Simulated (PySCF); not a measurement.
**U-r2SCAN/cc-pVDZ run of C2H5GeSi (SMILES [SiH2]C#[C][GeH3])**

What is the vertical ionisation energy of C2H5GeSi at U-r2SCAN/cc-pVDZ? 

The results are computed with PySCF 2.14.0.

1 further run of the same task is left out (set aside as unsound or not needed).

## Step 1: Starting point

C2H5GeSi: 9 atoms, total charge 0, spin state doublet. SMILES: `[SiH2]C#[C][GeH3]`. Geometry: relaxed at PBE0-D4/def2-TZVP.

Bond lengths: Si1–C2 1.801 Å, C2–C3 1.218 Å, C3–Ge4 1.901 Å, Si1–H5 1.484 Å, Si1–H6 1.484 Å, Ge4–H7 1.533 Å, Ge4–H8 1.533 Å, Ge4–H9 1.533 Å. Some angles: Si1–C2–C3 174.7°, C2–C3–Ge4 179.2°, C2–Si1–H5 111.7°, C2–Si1–H6 111.7°, C3–Ge4–H7 108.6°, C3–Ge4–H8 108.5°, C3–Ge4–H9 108.5°, H5–Si1–H6 112.4°, H7–Ge4–H8 110.3°, H7–Ge4–H9 110.3°.

## Step 2: A single-point energy at U-r2SCAN/cc-pVDZ

run.py reads:

```python
from pyscf import gto, dft

system = gto.Mole()
system.atom = '''
Si       0.082100       2.336500      -1.455900
C        0.032400       0.807000      -0.505500
C        0.108500      -0.236500       0.118500
Ge       0.202100      -1.863500       1.097100
H       -0.734500       2.241800      -2.691100
H       -0.281900       3.510600      -0.624700
H        1.629300      -2.414600       0.994600
H       -0.796600      -2.855500       0.490500
H       -0.152800      -1.572100       2.559500
'''
system.verbose = 4
system.max_memory = 1860
system.basis = 'cc-pvdz'
system.spin = 1
system.build()

ks = dft.UKS(system)
ks.xc = 'r2scan'
ks.conv_tol = 1e-10
ks.grids.level = 5
ks.kernel()
if not ks.converged:
    ks = ks.newton().run(ks.mo_coeff, ks.mo_occ)

e_tot = ks.e_tot
print(f'total energy: {e_tot:.8f} hartree')
```

Command:

```console
$ OMP_NUM_THREADS=1 python run.py
```

The log of the run:

```text
PySCF version 2.14.0

[... 61 lines left out ...]
WARN: HOMO -0.188566737761475 >= LUMO -0.188566737761476
[... 62 lines left out ...]
converged SCF energy = -2445.48039423452  <S^2> = 0.76105896  2S+1 = 2.0110286
total energy: -2445.48039423 hartree
```

Wall time 83 s (1 thread of Intel Xeon 6975P-C (Granite Rapids), shared host); peak memory 0.55 GiB.

## Step 3: The singlet cation at the same level

run.py reads:

```python
from pyscf import gto, dft

molecule = gto.Mole()
molecule.atom = '''
Si     0.155147     4.415345    -2.751252
C      0.061227     1.525009    -0.955257
C      0.205035    -0.446920     0.223933
Ge     0.381914    -3.521505     2.073219
H     -1.388004     4.236388    -5.085442
H     -0.532714     6.634073    -1.180512
H      3.078931    -4.562933     1.879522
H     -1.505356    -5.396113     0.926911
H     -0.288750    -2.970838     4.836754
'''
molecule.charge = 1
molecule.verbose = 3
molecule.basis = 'cc-pvdz'
molecule.unit = 'bohr'
molecule.max_memory = 1860
molecule.build()

ks = dft.RKS(molecule, xc='r2scan')
ks.grids.level = 5
ks.conv_tol = 1e-10
ks.kernel()
if not ks.converged:
    ks = ks.newton().run(ks.mo_coeff, ks.mo_occ)

e_tot = ks.e_tot
print('Final energy', e_tot)
```

Command:

```console
$ OMP_NUM_THREADS=1 python run.py
```

The log of the run:

```text
converged SCF energy = -2445.18301568317
Final energy -2445.1830156831693
```

Run time: 35 s. Hardware: 1 thread of Intel Xeon 6975P-C (Granite Rapids), shared host; peak memory 0.51 GiB.

## Step 4: Outcome

Level: U-r2SCAN/cc-pVDZ.

```
                                            quantity           value
                      doublet C2H5GeSi: total energy  -2445.48039 Eh
                     doublet C2H5GeSi: dipole moment          0.61 D
doublet C2H5GeSi: HOMO energy (highest over α and β)        -5.36 eV
 doublet C2H5GeSi: LUMO energy (lowest over α and β)        -3.12 eV
                              doublet C2H5GeSi: ⟨S²⟩           0.761
                        singlet cation: total energy  -2445.18302 Eh
                         singlet cation: HOMO energy       -12.29 eV
                         singlet cation: LUMO energy       -10.49 eV
                       singlet cation: HOMO–LUMO gap         1.80 eV
  vertical ionisation energy (to the singlet cation)        8.092 eV
```

In words: The vertical ionisation energy comes to 8.09 eV (187 kcal/mol). Only the singlet of the ionised species was computed; a triplet could lie lower. Mulliken charges (doublet C2H5GeSi) run from -0.13 on C3 to +0.24 on Ge4. Mulliken charges (singlet cation) run from -0.13 on C2 to +0.60 on Si1; they depend strongly on the basis.
